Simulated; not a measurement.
# Er(CH3)3: plane waves, with and without spin–orbit coupling, part 4 of 4

How do the frontier levels of Er(CH3)3 look with plane waves and spin–orbit coupling? The structure is generated, not taken from experiment.

DFT PBE, plane waves, PAW, molecule in a box with 9 Å of vacuum.

### 5 Spin–orbit coupling and U

Contents of input.yaml:

```yaml
crystal:
  lattice:
    - [14.08, 0.0, 0.0]
    - [0.0, 14.39, 0.0]
    - [0.0, 0.0, 10.77]
  atoms:
    - { symbol: Er, position: [0.46969602, 0.50296108, 0.4178273], spin: 3.0, spin_axis: [0.0, 0.0, 1.0] }
    - { symbol: C, position: [0.62397017, 0.50285962, 0.5004429] }
    - { symbol: H, position: [0.68048509, 0.52621682, 0.43463231] }
    - { symbol: H, position: [0.62815554, 0.5505205, 0.58202043] }
    - { symbol: H, position: [0.64532528, 0.43259694, 0.53416992] }
    - { symbol: C, position: [0.39264844, 0.63373871, 0.5004429] }
    - { symbol: H, position: [0.34371804, 0.66994997, 0.43463231] }
    - { symbol: H, position: [0.34837145, 0.61345518, 0.58202043] }
    - { symbol: H, position: [0.4441598, 0.68696664, 0.53416992] }
    - { symbol: C, position: [0.39246875, 0.37228492, 0.5004429] }
    - { symbol: H, position: [0.38488423, 0.31271716, 0.43463231] }
    - { symbol: H, position: [0.43256037, 0.34490757, 0.58202043] }
    - { symbol: H, position: [0.31960227, 0.38932036, 0.53416992] }
basis:
  ecutwfc: 420
  ecutrho_ratio: 4
kpoints:
  mp_grid: { grid: [1, 1, 1] }
hamiltonian:
  xc: pbe
  hubbard: { sites: [{ species: Er, l: f, u_eff: 5.0 }] }
scf:
  occupations: { method: gaussian, width: 0.01 }
output:
  forces: true
  eigenvalues: true
  populations: true
  hubbard: { sites: [{ species: Er, l: f }] }
magnetization:
  noncollinear: true
  spin_orbit: true
```

Run with:

```sh
$ dft run input.yaml --threads 2 --pin off --max-ram 5120MiB --backend cpu --events-out ev --progress --plain --runs-dir out
```

Standard output:

```text
Warning: RAYON_NUM_THREADS=2 ignored (pool sized by the plan → 2); use --threads N
Er: projections on atomic orbitals take those of the free atom [Kr 4d10] 4f12 5s2 5p6 5d0 6s2, of charge +0.00 (hamiltonian.pseudopotentials.projection_atoms); the dataset's partial waves leave at most 2.3e-4 of an orbital's norm unspanned inside its sphere
C: projections on atomic orbitals take those of the free atom [He] 2s2 2p2, of charge +0.00 (hamiltonian.pseudopotentials.projection_atoms); the dataset's partial waves leave at most 1.6e-13 of an orbital's norm unspanned inside its sphere
H: projections on atomic orbitals take those of the free atom 1s1, of charge +0.00 (hamiltonian.pseudopotentials.projection_atoms); the dataset's partial waves leave at most 5.8e-14 of an orbital's norm unspanned inside its sphere
Engine: dft, aarch64-unknown-linux-gnu
Pseudopotentials: kind: paw_fr
Pseudopotential: Er, paw_fr, valence charge 22, recommended cutoff 420 eV (normal), Er.paw#standard-fr
Pseudopotential: C, paw_fr, valence charge 4, recommended cutoff 420 eV (normal), C.paw#standard-fr
Pseudopotential: H, paw_fr, valence charge 1, recommended cutoff 420 eV (normal), H.paw#standard-fr
Functional definition: PBE
  parameter kappa = 0.804
  parameter beta = 0.06672455060314922
  exchange = pbe_x(kappa = kappa, mu = beta*pi^2/3)
  correlation = pbe_c(beta = beta)
Crystal: 13 atoms, lattice volume = 2182.123 Å³
Basis set: ecut = 420 eV, 42601 PW (Γ), exchange–correlation on 192×200×144 points (8 copies of the dense FFT grid, shifted against one another)
Bands: 70, of which v1, the nominal top of the filled ones, is band 43 counted from 1 (42 counted from 0)
Symmetry: 1 space group operations
Magnetic group: BNS 1.1 (UNI 1), of the structure as read, at distance tolerance 1.3e-4 Å
k-points: 1
Projection manifold: j_resolved (fully-relativistic pseudo-atomic orbitals)
Non-local potential: Er, projectors of the file, l = 0: 3, l = 1: 4, l = 2: 4, l = 3: 6
Non-local potential: C, projectors of the file, l = 0: 2, l = 1: 4, l = 2: 2
Non-local potential: H, projectors of the file, l = 0: 2, l = 1: 2
PAW form: soft (Blöchl's): semilocal exchange-correlation on the pseudo side does not see the compensation charge
PAW one-centre angular grid: Er, 590 points (default); XC on 64 Gauss nodes
PAW one-centre angular grid: C, 110 points (default); XC on 64 Gauss nodes
PAW one-centre angular grid: H, 110 points (default); XC on 64 Gauss nodes
Initial density: superposition of atomic densities (neutral atoms: chi_scale 0, normalization atom)
Starting moments: Σ|m| = 3 μB on 1 of 13 sites
Initial wavefunctions: pseudopotential atomic-orbital guess
Functional: x = pbe(κ = 0.804, μ = 0.2195149727645171), c = pbe(β = 0.06672455060314922)
SCF iter   1: F=—  HF=-13005.962027 eV  |F-HF|=—  |Δ(HF+E_count)|=         —  Δρ=3.54e-2  dr2=4.32e1  dr2_m=2.45e0  ethr=3.10e-3  |M|=2.95e0 ∫|m|=3.02e0 μB  |m|>n=2.3e-1 m-floor=2.3e-1 τ_xc=0.0e0 mc-row=2.3e-1  β_m=1.00  ⟨swp⟩=9.0  Hψ=429  notcnv=0  defer=9
preconditioner: auto → Resta (q_TF=auto, 1.418 Å⁻¹)  ε∞=1.2  [insulator: Δε(μ)=0.121 eV  Ē_g=9.332 eV  σ=0.010 eV  W_gap=1.00  n_scr=104 (ndim 8)  ℏωp=4.3 eV  f_vac=0.836  D(μ)=0.00/eV (n_scr^D=0)  ε∞_Penn≈1.2  vacuum switching on, ρ_ref=6.3e-3 e/Å³]
spin=Noncollinear: Resta preconditioning applied to the charge; magnetization (m_x, m_y, m_z) channels mix plain (no charge-response kernel on spin).
SCF iter   2: F=—  HF=-12997.379917 eV  |F-HF|=—  |Δ(HF+E_count)|=    8.58e0  Δρ=5.86e-2  dr2=7.18e1  dr2_m=1.63e1  ethr=3.10e-3  |M|=9.99e-1 ∫|m|=1.04e0 μB  |m|>n=3.2e-1 m-floor=3.2e-1 τ_xc=9.8e-4 mc-row=3.2e-1 uncertified=4910  β_m=0.30  ⟨swp⟩=6.0  Hψ=173  notcnv=0  defer=22
SCF iter   3: F=—  HF=-13009.105008 eV  |F-HF|=—  |Δ(HF+E_count)|=    1.17e1  Δρ=1.11e-1  dr2=2.80e2  dr2_m=3.63e1  ethr=3.10e-3  |M|=6.68e0 ∫|m|=6.76e0 μB  |m|>n=3.1e-1 m-floor=3.1e-1 τ_xc=1.1e-3 mc-row=3.1e-1 uncertified=1833  β_m=1.00  ⟨swp⟩=11.0  Hψ=211  notcnv=0  defer=21
SCF iter   4: F=—  HF=-12986.117235 eV  |F-HF|=—  |Δ(HF+E_count)|=    2.30e1  Δρ=6.14e-2  dr2=7.37e0  dr2_m=1.89e1  ethr=3.10e-3  |M|=2.94e0 ∫|m|=3.20e0 μB  |m|>n=1.3e-1 m-floor=1.3e-1 τ_xc=8.6e-2 mc-row=1.3e-1 uncertified=272757  β_m=0.30  ⟨swp⟩=6.0  Hψ=183  notcnv=0  defer=22
SCF iter   5: F=—  HF=-12991.060731 eV  |F-HF|=—  |Δ(HF+E_count)|=    4.94e0  Δρ=4.50e-2  dr2=1.66e0  dr2_m=1.01e1  ethr=3.10e-3  |M|=2.93e0 ∫|m|=3.15e0 μB  |m|>n=1.1e-1 m-floor=1.1e-1 τ_xc=3.0e-2 mc-row=1.1e-1 uncertified=53511  β_m=0.30  ⟨swp⟩=4.0  Hψ=135  notcnv=0  defer=22
SCF iter   6: F=—  HF=-12993.607754 eV  |F-HF|=—  |Δ(HF+E_count)|=    2.55e0  Δρ=3.30e-2  dr2=2.96e-1  dr2_m=5.47e0  ethr=3.10e-3  |M|=2.93e0 ∫|m|=3.07e0 μB  |m|>n=2.7e-1 m-floor=2.7e-1 τ_xc=1.3e-2 mc-row=2.7e-1 uncertified=42821  β_m=0.30  ⟨swp⟩=3.0  Hψ=133  notcnv=0  defer=22
SCF iter   7: F=—  HF=-12995.004952 eV  |F-HF|=—  |Δ(HF+E_count)|=    1.40e0  Δρ=2.39e-2  dr2=1.03e-1  dr2_m=2.87e0  ethr=6.89e-4  |M|=2.93e0 ∫|m|=3.04e0 μB  |m|>n=6.1e-1 m-floor=6.1e-1 τ_xc=6.8e-3 mc-row=6.1e-1 uncertified=55777  β_m=0.30  ⟨swp⟩=5.0  Hψ=134  notcnv=0  defer=22
SCF iter   8: F=—  HF=-12995.685796 eV  |F-HF|=—  |Δ(HF+E_count)|=   6.81e-1  Δρ=1.70e-2  dr2=1.19e-1  dr2_m=1.44e0  ethr=2.40e-4  |M|=2.92e0 ∫|m|=3.03e0 μB  |m|>n=5.8e-1 m-floor=5.8e-1 τ_xc=4.4e-3 mc-row=5.8e-1 uncertified=61702  β_m=0.30  ⟨swp⟩=3.0  Hψ=97  notcnv=0  defer=22
Mixer restart at iter 8: flushing history
spin-set hold released at iteration 8 (site moments contracting): the magnetisation degrees of freedom join the quasi-Newton model from the next iteration; the mixer history was flushed
SCF iter   9: F=—  HF=-12995.997398 eV  |F-HF|=—  |Δ(HF+E_count)|=   3.12e-1  Δρ=1.32e-2  dr2=9.77e-3  dr2_m=8.70e-1  ethr=2.40e-4  |M|=2.92e0 ∫|m|=2.97e0 μB  |m|>n=5.5e-1 m-floor=5.5e-1 τ_xc=3.3e-3 mc-row=5.5e-1 uncertified=72082  β_m=0.61  ⟨swp⟩=4.0  Hψ=137  notcnv=0  defer=22
[... 7 lines left out ...]
SCF iter  17: F=-12996.477498 eV  HF=-12996.460106 eV  |F-HF|=1.74e-2  |Δ(HF+E_count)|=   3.08e-2  Δρ=2.64e-4  dr2=1.48e-3  dr2_m=3.78e-4  ethr=1.23e-6  |M|=2.86e0 ∫|m|=2.91e0 μB  |m|>n=1.5e-5 m-floor=1.6e-5 τ_xc=2.1e-3 mc-row=1.6e-5 uncertified=9585  β_m=0.99  ⟨swp⟩=2.0  Hψ=96  notcnv=0  defer=22  recentre
SCF iter  18: F=-12996.606890 eV  HF=-12996.584065 eV  |F-HF|=2.28e-2  |Δ(HF+E_count)|=   1.24e-1  Δρ=3.32e-4  dr2=4.34e-4  dr2_m=7.42e-4  ethr=1.23e-6  |M|=2.83e0 ∫|m|=2.88e0 μB  |m|>n=1.7e-5 m-floor=1.7e-5 τ_xc=2.7e-3 mc-row=1.7e-5 uncertified=8665  β_m=0.99  ⟨swp⟩=4.0  Hψ=154  notcnv=0  defer=22
SCF iter  19: F=-12996.613376 eV  HF=-12996.592706 eV  |F-HF|=2.07e-2  |Δ(HF+E_count)|=   8.64e-3  Δρ=4.12e-4  dr2=4.38e-3  dr2_m=5.39e-4  ethr=1.01e-6  |M|=2.83e0 ∫|m|=2.88e0 μB  |m|>n=2.2e-5 m-floor=2.3e-5 τ_xc=2.7e-3 mc-row=2.3e-5 uncertified=8841  β_m=1.00  ⟨swp⟩=4.0  Hψ=120  notcnv=0  defer=22
SCF iter  20: F=-12996.593981 eV  HF=-12996.569558 eV  |F-HF|=2.44e-2  |Δ(HF+E_count)|=   2.31e-2  Δρ=3.36e-4  dr2=1.21e-3  dr2_m=5.77e-4  ethr=1.01e-6  |M|=2.84e0 ∫|m|=2.89e0 μB  |m|>n=1.5e-5 m-floor=1.6e-5 τ_xc=2.7e-3 mc-row=1.6e-5 uncertified=8974  β_m=1.00  ⟨swp⟩=3.0  Hψ=120  notcnv=0  defer=22  recentre
SCF iter  21: F=-12996.718709 eV  HF=-12996.705750 eV  |F-HF|=1.30e-2  |Δ(HF+E_count)|=   1.36e-1  Δρ=4.13e-4  dr2=4.82e-3  dr2_m=1.07e-3  ethr=1.01e-6  |M|=2.80e0 ∫|m|=2.85e0 μB  |m|>n=2.0e-5 m-floor=2.1e-5 τ_xc=3.2e-3 mc-row=2.1e-5 uncertified=9178  β_m=1.00  ⟨swp⟩=5.0  Hψ=171  notcnv=0  defer=22
SCF iter  22: F=-12996.763424 eV  HF=-12996.756951 eV  |F-HF|=6.47e-3  |Δ(HF+E_count)|=   5.12e-2  Δρ=4.70e-4  dr2=8.10e-3  dr2_m=7.09e-4  ethr=1.01e-6  |M|=2.78e0 ∫|m|=2.84e0 μB  |m|>n=2.4e-5 m-floor=2.5e-5 τ_xc=3.4e-3 mc-row=2.5e-5 uncertified=11651  β_m=1.00  ⟨swp⟩=4.0  Hψ=186  notcnv=0  defer=22
SCF iter  23: F=-12996.748414 eV  HF=-12996.737830 eV  |F-HF|=1.06e-2  |Δ(HF+E_count)|=   1.91e-2  Δρ=6.12e-4  dr2=7.24e-3  dr2_m=6.25e-4  ethr=1.01e-6  |M|=2.79e0 ∫|m|=2.84e0 μB  |m|>n=2.4e-5 m-floor=2.4e-5 τ_xc=3.4e-3 mc-row=2.4e-5 uncertified=10968  β_m=1.00  ⟨swp⟩=5.0  Hψ=170  notcnv=0  defer=22  recentre
SCF iter  24: F=-12996.816924 eV  HF=-12996.827611 eV  |F-HF|=1.07e-2  |Δ(HF+E_count)|=   8.98e-2  Δρ=7.32e-4  dr2=1.47e-2  dr2_m=3.86e-4  ethr=1.01e-6  |M|=2.75e0 ∫|m|=2.81e0 μB  |m|>n=2.1e-5 m-floor=2.2e-5 τ_xc=3.8e-3 mc-row=2.2e-5 uncertified=11287  β_m=0.66  ⟨swp⟩=6.0  Hψ=205  notcnv=0  defer=22
SCF iter  25: F=-12996.863445 eV  HF=-12996.863500 eV  |F-HF|=5.46e-5  |Δ(HF+E_count)|=   3.59e-2  Δρ=4.45e-4  dr2=4.10e-3  dr2_m=8.08e-4  ethr=1.01e-6  |M|=2.70e0 ∫|m|=2.77e0 μB  |m|>n=1.4e-5 m-floor=1.5e-5 τ_xc=4.1e-3 mc-row=1.5e-5 uncertified=10876  β_m=0.74  ⟨swp⟩=5.0  Hψ=222  notcnv=0  defer=22
SCF iter  26: F=-12996.866829 eV  HF=-12996.866401 eV  |F-HF|=4.28e-4  |Δ(HF+E_count)|=   2.90e-3  Δρ=2.16e-4  dr2=9.27e-4  dr2_m=1.41e-4  ethr=1.01e-6  |M|=2.70e0 ∫|m|=2.77e0 μB  |m|>n=1.9e-5 m-floor=1.9e-5 τ_xc=4.1e-3 mc-row=1.9e-5 uncertified=9786  β_m=0.85  ⟨swp⟩=4.0  Hψ=177  notcnv=0  defer=22
```

It took 5.3 min on 2 threads of Arm Neoverse V1, shared host.

No converged levels came of this run.

### 6 The runs side by side

This closing draws on all 4 parts.

| run | gap (eV) | largest force component (eV/Å) | time |
| --- | --- | --- | --- |
| scalar-relativistic | 0.82 | 0.47 | 56 s |
| spin–orbit coupling | 0.74 | 0.42 | 3.5 min |
| scalar-relativistic, with U | 1.69 | 0.41 | 72 s |

Spin–orbit coupling changes the gap between the highest filled and lowest empty level from 0.82 to 0.74 eV, at 3.7 times the wall time. The U moves it from 0.82 to 1.69 eV without spin–orbit coupling. The geometry was relaxed with BP86 in Gaussian bases, so forces remain. Levels near the vacuum level depend on the box. The open shells may stand above their lowest state.
